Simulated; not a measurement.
**C2H4OSe: rigid scan of one bond length from a Python script**

How does the energy of C2H4OSe change as one bond is stretched? A script is to give a rigid scan of one bond length; the system is C2H4OSe. SMILES: O=CC[SeH].

All numbers are computed with an electronic-structure code, driven from Python. Level of theory: Hartree-Fock/def2-SVP.

**1. The structure**

Bond lengths: O1–C2 1.220 Å, C2–C3 1.496 Å, C3–Se4 1.948 Å, C2–H5 1.085 Å, C3–H6 1.110 Å, C3–H7 1.110 Å, Se4–H8 1.537 Å. Angles: O1–C2–C3 119.9°, O1–C2–H5 119.3°, C3–C2–H5 120.8°, C2–C3–Se4 110.5°, C2–C3–H6 109.6°, C2–C3–H7 109.6°, Se4–C3–H6 109.0°, Se4–C3–H7 109.0°, H6–C3–H7 109.2°, C3–Se4–H8 90.8°.

No structure file is read: the coordinates are typed or built in the script.

**2. Script**

run_scan.py reads:

```python
import dft as az
from ase import Atoms
import matplotlib.pyplot as plt
import numpy as np

BASIS = "def2-SVP"
FUNCTIONAL = "HF"


def main() -> None:
    atoms = Atoms(["O", "C", "C", "Se", "H", "H", "H", "H"], positions=[
        [-2.1562, -0.5691, 0.3427],
        [-1.2135, 0.2015, 0.2624],
        [0.1489, -0.3178, -0.0713],
        [1.4405, 1.1389, -0.1278],
        [-1.3768, 1.2604, 0.4353],
        [0.4657, -1.052, 0.699],
        [0.1237, -0.8172, -1.0626],
        [2.5678, 0.1552, -0.4778],
    ])
    geometry = az.Crystal.molecule_from_ase(atoms)

    symbols = [site.symbol for site in geometry.cartesian_sites]
    start = np.array([site.position_ang for site in geometry.cartesian_sites])
    axis = (start[7] - start[3]) / np.linalg.norm(start[7] - start[3])
    moving = [7]
    lengths, energies = [1.352, 1.414, 1.475, 1.537, 1.598, 1.659, 1.721, 1.813], []
    for length in lengths:
        xyz = start.copy()
        xyz[moving] += (length - np.linalg.norm(start[7] - start[3])) * axis
        point = az.Crystal.molecule()
        for symbol, place in zip(symbols, xyz):
            point = point.atom(symbol, place.tolist())
        calculation = (
            point.calculation()
            .basis(gaussian=BASIS)
            .functional(FUNCTIONAL)
        )
        data = calculation.run(threads=1, backend="cpu").report
        energies.append(data["free_energy_ev"])
        print(f"r = {length:6.3f} A  E = {energies[-1]:.5f} eV  <S^2> = {abs(data['mean_field']['state']['spin_squared']):.3f}")

    fit = np.polynomial.Polynomial.fit(lengths, np.array(energies) - min(energies), 4).convert()
    roots = [r.real for r in fit.deriv().roots() if abs(r.imag) < 1e-9 and fit.deriv(2)(r.real) > 0]
    r_e = min(roots, key=lambda r: abs(r - lengths[int(np.argmin(energies))]))
    print(f"minimum of the fit at {r_e:.4f} A, force constant {fit.deriv(2)(r_e):.2f} eV/A^2")
    plt.figure(figsize=(4.5, 3))
    plt.plot(lengths, np.array(energies) - min(energies), "o-")
    plt.xlabel("bond length (A)")
    plt.ylabel("E - E(min) (eV)")
    plt.tight_layout()
    plt.savefig("scan.png", dpi=100)


if __name__ == "__main__":
    main()
```

**3. What the engine is handed**

The engine receives this input (first run):

```yaml
crystal:
  periodic: [false, false, false]
  atoms:
    - { symbol: O, position_ang: [-2.1562, -0.5691, 0.3427] }
    - { symbol: C, position_ang: [-1.2135, 0.2015, 0.2624] }
    - { symbol: C, position_ang: [0.1489, -0.3178, -0.0713] }
    - { symbol: Se, position_ang: [1.4405, 1.1389, -0.1278] }
    - { symbol: H, position_ang: [-1.3768, 1.2604, 0.4353] }
    - { symbol: H, position_ang: [0.4657, -1.052, 0.699] }
    - { symbol: H, position_ang: [0.1237, -0.8172, -1.0626] }
    - { symbol: H, position_ang: [2.432406814977866, 0.27334625752352815, -0.4357636168209466] }
basis:
  gaussian:
    orbitals: def2-SVP
hamiltonian:
  xc: hf
```

**4. The run**

The run is started by

```
python run_scan.py
```

The log of the run:

```text
r =  1.352 A  E = -69452.25380 eV  <S^2> = 0.000
r =  1.414 A  E = -69452.38302 eV  <S^2> = 0.000
r =  1.475 A  E = -69452.39757 eV  <S^2> = 0.000
r =  1.537 A  E = -69452.32680 eV  <S^2> = 0.000
r =  1.598 A  E = -69452.19478 eV  <S^2> = 0.000
r =  1.659 A  E = -69452.01761 eV  <S^2> = 0.000
r =  1.721 A  E = -69451.80449 eV  <S^2> = 0.000
r =  1.813 A  E = -69451.44845 eV  <S^2> = 0.000
minimum of the fit at 1.4536 A, force constant 24.88 eV/A^2
```

Run time: 11 s. Hardware: 1 thread of Arm Neoverse V1, shared host; peak memory 0.27 GiB.

**5. Inputs of later runs**

The engine's inputs for some of the other runs:

Run 3, against run 1:

```diff
@@ -11 +11 @@
-    - { symbol: H, position_ang: [2.432406814977866, 0.27334625752352815, -0.4357636168209466] }
+    - { symbol: H, position_ang: [2.522646858056474, 0.19460135343728105, -0.46378101687196466] }
```

Run 6, against run 1:

```diff
@@ -11 +11 @@
-    - { symbol: H, position_ang: [2.432406814977866, 0.27334625752352815, -0.4357636168209466] }
+    - { symbol: H, position_ang: [2.657640093230976, 0.07680409854403344, -0.5056932250783657] }
```

Run 8, against run 1:

```diff
@@ -11 +11 @@
-    - { symbol: H, position_ang: [2.432406814977866, 0.27334625752352815, -0.4357636168209466] }
+    - { symbol: H, position_ang: [2.77062356180094, -0.02178708218183681, -0.5407719210772013] }
```

**6. What each run gave**

The 8 runs, in the order started:

| run | distance (Å) | energy from run 3 (eV) | SCF cycles | CPU time (s) |
| --- | --- | --- | --- | --- |
| 1 | 1.35 | 0.1438 | 12 | 1.1 |
| 2 | 1.41 | 0.0145 | 12 | 1.2 |
| 3 | 1.48 | 0.0000 | 12 | 1.2 |
| 4 | 1.54 | 0.0708 | 12 | 1.2 |
| 5 | 1.60 | 0.2028 | 12 | 1.2 |
| 6 | 1.66 | 0.3800 | 12 | 1.2 |
| 7 | 1.72 | 0.5931 | 12 | 1.2 |
| 8 | 1.81 | 0.9491 | 12 | 1.2 |

**7. Outcome**

| quantity | value |
| --- | --- |
| bond length at the fit's minimum | 1.4536 Å |
| runs compared | 8 |
| range of energy | 0.949 eV |
| lowest point, distance (Å) | 1.48 |

What this shows: The curve has its lowest point inside the range, at 1.48. The ends stand 0.144 and 0.949 eV above it. The distance scanned is the script's pair 3, 7. What to keep in mind:
- The rest of the molecule is held rigid at a force-field or estimated start geometry, and the basis set is modest; single-reference methods fail as a bond breaks.
- The orbitals are restricted, so S² is zero by construction.
